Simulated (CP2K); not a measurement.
# GFN0-xTB run of SnNH3Cl (SMILES [NH2][SnH][Cl])

What is the vertical doublet–quartet gap of SnNH3Cl at GFN0-xTB? 

Program for the calculation: CP2K 2026.2.

1 further run of the same task is left out (it didn't finish).

## (1) Starting point

SnNH3Cl has 6 atoms, charge 0, and is taken as a doublet. SMILES: `[NH2][SnH][Cl]`. The shape is that of a PBE0-D4/def2-TZVP optimisation. This is one conformer, not always the lowest.

Bond lengths: N1–Sn2 2.035 Å, Sn2–Cl3 2.353 Å, N1–H4 1.013 Å, N1–H5 1.013 Å, Sn2–H6 1.740 Å. Angles: N1–Sn2–Cl3 100.9°, N1–Sn2–H6 106.1°, Cl3–Sn2–H6 106.1°, Sn2–N1–H4 113.9°, Sn2–N1–H5 115.6°, H4–N1–H5 108.4°.

## (2) Energy and forces at GFN0-xTB

job.inp reads:

```
&GLOBAL
   PROJECT job
   RUN_TYPE ENERGY_FORCE
   PRINT_LEVEL MEDIUM
&END GLOBAL

&FORCE_EVAL
   METHOD QS
   &DFT
      MULTIPLICITY 2
      SPIN_POLARIZED T
      &QS
         METHOD XTB
         EPS_DEFAULT 1.0E-10
         &XTB
            GFN_TYPE 0
            CHECK_ATOMIC_CHARGES F
         &END XTB
      &END QS
      &POISSON
         PERIODIC NONE
         POISSON_SOLVER ANALYTIC
      &END POISSON
      &SCF
         SCF_GUESS ATOMIC
         EPS_SCF 1.0E-06
         MAX_SCF 150
         ADDED_MOS 8
         &DIAGONALIZATION
            ALGORITHM STANDARD
         &END DIAGONALIZATION
         &MIXING
            METHOD DIRECT_P_MIXING
            ALPHA 0.4
         &END MIXING
      &END SCF
      &PRINT
         &MOMENTS
            PERIODIC F
            REFERENCE COM
            MAX_MOMENT 1
         &END MOMENTS
         &MO ON
            ENERGIES T
            OCCUPATION_NUMBERS T
            NDIGITS 6
            &EACH
               QS_SCF 0
            &END EACH
            ADD_LAST NUMERIC
         &END MO
         &HIRSHFELD OFF
         &END HIRSHFELD
      &END PRINT
   &END DFT
   &SUBSYS
      &CELL
         ABC 14 11.5 13.7
         PERIODIC NONE
      &END CELL
      &COORD
         N     -0.560800     0.198400    -0.887000
         Sn     0.076500    -0.457900     0.930400
         Cl     2.396400    -0.597000     0.564900
         H     -0.144200    -0.292200    -1.669500
         H     -1.565100     0.217700    -1.018700
         H     -0.160700     0.866800     2.033800
      &END COORD
      &TOPOLOGY
         &CENTER_COORDINATES
         &END CENTER_COORDINATES
      &END TOPOLOGY
   &END SUBSYS
   &PRINT
      &FORCES ON
      &END FORCES
   &END PRINT
&END FORCE_EVAL
```

Run with:

```sh
$ OMP_NUM_THREADS=1 cp2k.psmp -i job.inp -o job.out
```

The program printed:

```text
CP2K| version string:                                       CP2K version 2026.2
[...]
 GLOBAL| Method name                                                        CP2K
[...]
 GLOBAL| Run type                                                   ENERGY_FORCE
[...]
                             - Atoms:                                          6
[...]
                             - Spherical basis functions:                     28
[...]
 Number of electrons:                                                         10
[...]
 TB_DIPOLE| Moment [Debye]         -1.43455198      -0.92108957      -0.30235949
 TB_DIPOLE| Derivative [a.u.]       0.00000000       0.00000000       0.00000000
[...]
 ENERGY| Total FORCE_EVAL ( QS ) energy [hartree]            -11.232383380596772
 FORCES| Atomic forces [hartree/bohr]
 FORCES|   Atom     x               y               z               |f|
 FORCES|      1 -1.52386919E-03  1.15871134E-02 -1.06866384E-02   1.58362753E-02
 FORCES|      2 -6.64120332E-03 -2.42652618E-02  1.65712967E-02   3.01250126E-02
 FORCES|      3  8.46472838E-03  3.85362920E-03 -2.18141475E-03   9.55304427E-03
 FORCES|      4 -1.35384063E-03 -1.05215968E-03 -8.60278751E-04   1.91833364E-03
 FORCES|      5  1.77693408E-04  4.02864658E-04 -8.55956199E-04   9.62567345E-04
 FORCES|      6  8.76491346E-04  9.47381413E-03 -1.98700863E-03   9.71954703E-03
 FORCES| Sum    -1.96240593E-17  4.85722573E-17 -4.55364912E-17
 FORCES| Total atomic force                                       6.94113818E-17
[...]
```

Run time: 0.26 s. Hardware: 1 thread of Arm Neoverse V1, shared host.

## (3) The quartet

molecule.inp reads:

```
&GLOBAL
  PROJECT_NAME molecule
  RUN_TYPE ENERGY_FORCE
  PRINT_LEVEL MEDIUM
&END

&FORCE_EVAL
  METHOD Quickstep
  &DFT
    MULTIPLICITY 4
    SPIN_POLARIZED T
    &QS
      METHOD XTB
      EPS_DEFAULT 1.0E-10
      &XTB
        GFN_TYPE 0
        CHECK_ATOMIC_CHARGES F
      &END
    &END
    &POISSON
      PERIODIC NONE
      POISSON_SOLVER ANALYTIC
    &END
    &SCF
      SCF_GUESS ATOMIC
      EPS_SCF 1.0E-06
      MAX_SCF 150
      ADDED_MOS 2
      &DIAGONALIZATION
        ALGORITHM STANDARD
      &END
      &MIXING
        METHOD DIRECT_P_MIXING
        ALPHA 0.4
      &END
    &END
    &PRINT
      &MOMENTS
        PERIODIC F
        REFERENCE COM
        MAX_MOMENT 1
      &END
      &MO ON
        ENERGIES T
        OCCUPATION_NUMBERS T
        NDIGITS 6
        &EACH
          QS_SCF 0
        &END
        ADD_LAST NUMERIC
      &END
      &HIRSHFELD OFF
      &END
    &END
  &END
  &SUBSYS
    &CELL
      ABC 14 11.5 13.7
      PERIODIC NONE
    &END
    &COORD
      N     -0.560800     0.198400    -0.887000
      Sn     0.076500    -0.457900     0.930400
      Cl     2.396400    -0.597000     0.564900
      H     -0.144200    -0.292200    -1.669500
      H     -1.565100     0.217700    -1.018700
      H     -0.160700     0.866800     2.033800
    &END
    &TOPOLOGY
      &CENTER_COORDINATES
      &END
    &END
  &END
  &PRINT
    &FORCES ON
    &END
  &END
&END
```

Run with:

```sh
$ OMP_NUM_THREADS=1 cp2k.psmp -i molecule.inp -o molecule.out
```

The program printed:

```text
CP2K| version string:                                       CP2K version 2026.2
[...]
 GLOBAL| Method name                                                        CP2K
[...]
 GLOBAL| Run type                                                   ENERGY_FORCE
[...]
                             - Atoms:                                          6
[...]
                             - Spherical basis functions:                     28
[...]
 Number of electrons:                                                         11
[...]
 TB_DIPOLE| Moment [Debye]          9.58107983      -2.50432480       4.07842505
 TB_DIPOLE| Derivative [a.u.]       0.00000000       0.00000000       0.00000000
[...]
 ENERGY| Total FORCE_EVAL ( QS ) energy [hartree]            -10.968884848697613
 FORCES| Atomic forces [hartree/bohr]
 FORCES|   Atom     x               y               z               |f|
 FORCES|      1  6.64580747E-03  3.55981989E-02 -4.29867980E-02   5.62073245E-02
 FORCES|      2 -9.38674754E-03 -3.97339058E-02  6.01437237E-02   7.26922403E-02
 FORCES|      3  1.32601023E-02  5.71322287E-03 -7.35057901E-03   1.62019209E-02
 FORCES|      4  2.96310550E-03 -7.99211535E-03 -1.11957206E-02   1.40711784E-02
 FORCES|      5 -1.49724034E-02 -2.88883960E-03  4.47573552E-03   1.58918364E-02
 FORCES|      6  1.49013565E-03  9.30343898E-03 -3.08636156E-03   9.91464113E-03
 FORCES| Sum    -1.07986536E-16  1.00613962E-16  5.46437895E-17
 FORCES| Total atomic force                                       1.57385530E-16
[...]
```

Wall time 0.26 s (1 thread of Arm Neoverse V1, shared host).

## (4) Summary of results

At GFN0-xTB:

| quantity | value |
| --- | --- |
| doublet: total energy | -11.23238 Eh |
| doublet: dipole moment (from atomic charges alone) | 1.73 D |
| doublet: HOMO energy (highest over α and β) | -10.66 eV |
| doublet: LUMO energy (lowest over α and β) | -10.66 eV |
| doublet: dispersion energy | -3.44 kJ/mol |
| doublet: largest force on an atom | 1.549 eV/Å |
| quartet: total energy | -10.96888 Eh |
| quartet: dipole moment (from atomic charges alone) | 10.71 D |
| quartet: HOMO energy (highest over α and β) | -5.13 eV |
| quartet: dispersion energy | -3.44 kJ/mol |
| quartet: largest force on an atom | 3.738 eV/Å |
| vertical energy of the quartet above the doublet | 7.170 eV |

**Reading.** The method runs without spin polarisation, so open shells lack the exchange term that lowers high spin: such gaps come out too high and can have the wrong sign. The largest force (doublet) is 1.55 eV/Å: the shape isn't a stationary point for this species at this level. At this shape the quartet lies 7.17 eV (692 kJ/mol) above the doublet. The dipole (doublet) comes from point charges on the atoms alone, without atomic dipoles, so it is partial. The dipole (quartet) comes from point charges on the atoms alone, without atomic dipoles, so it is partial.
